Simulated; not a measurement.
# TePbF6: the cost of one run

Method: DFT PBE, scalar-relativistic, plane waves, PAW.

### 1 The structure to begin with

The structure is cubic, space group Fm-3m (No. 225). Conventional cell: a = 8.433 Å, b = 8.433 Å, c = 8.433 Å, α = 90.00°, β = 90.00°, γ = 90.00°. Around Te (site symmetry m-3m) lie 6 F at 1.84 Å. Around Pb (site symmetry m-3m) lie 6 F at 2.37 Å. F (site symmetry 4mm) has 1 Te at 1.84 Å and 1 Pb at 2.37 Å as nearest neighbours.

Structure file:

```
Te Pb F
1.0
     0.00000    4.21652    4.21652
     4.21652    0.00000    4.21652
     4.21652    4.21652    0.00000
Te Pb F
1 1 6
Direct
  0.00000 0.00000 0.00000
  0.50000 0.50000 0.50000
  0.78163 0.78163 0.21837
  0.21837 0.78163 0.21837
  0.78163 0.21837 0.21837
  0.21837 0.21837 0.78163
  0.78163 0.21837 0.78163
  0.21837 0.78163 0.78163
```

The cell is invented: species swapped into a database cell of NaAsF6 (Fm-3m, No. 225), with Pb on the Na sites and Te on the As sites. The dimensions are guesses.

### 2 A first look at the guess

input.yaml

```yaml
crystal:
  lattice:
    - [0.0, 4.21651777, 4.21651777]
    - [4.21651777, 0.0, 4.21651777]
    - [4.21651777, 4.21651777, 0.0]
  atoms:
    - { symbol: Te, position: [0.0, 0.0, 0.0] }
    - { symbol: Pb, position: [0.5, 0.5, 0.5] }
    - { symbol: F, position: [0.78162986, 0.78162986, 0.21837014] }
    - { symbol: F, position: [0.21837014, 0.78162986, 0.21837014] }
    - { symbol: F, position: [0.78162986, 0.21837014, 0.21837014] }
    - { symbol: F, position: [0.21837014, 0.21837014, 0.78162986] }
    - { symbol: F, position: [0.78162986, 0.21837014, 0.78162986] }
    - { symbol: F, position: [0.21837014, 0.78162986, 0.78162986] }
basis:
  ecutwfc: 420
kpoints:
  mp_grid: { grid: [4, 4, 4] }
hamiltonian:
  xc: pbe
scf:
  occupations: { method: gaussian, width: 0.1 }
  lower_state_search: "off"
output:
  forces: true
  stress: true
  eigenvalues: true
```

The run is started by

```console
> dft run input.yaml --threads 1 --pin off --max-ram 2048MiB --backend cpu --events-out ev --progress --plain --runs-dir out
```

**Question.** How long does this run take on 1 thread of Arm Neoverse V1, shared host, and how much memory does it need?

About 4 s, with a peak of 0.4 GiB.
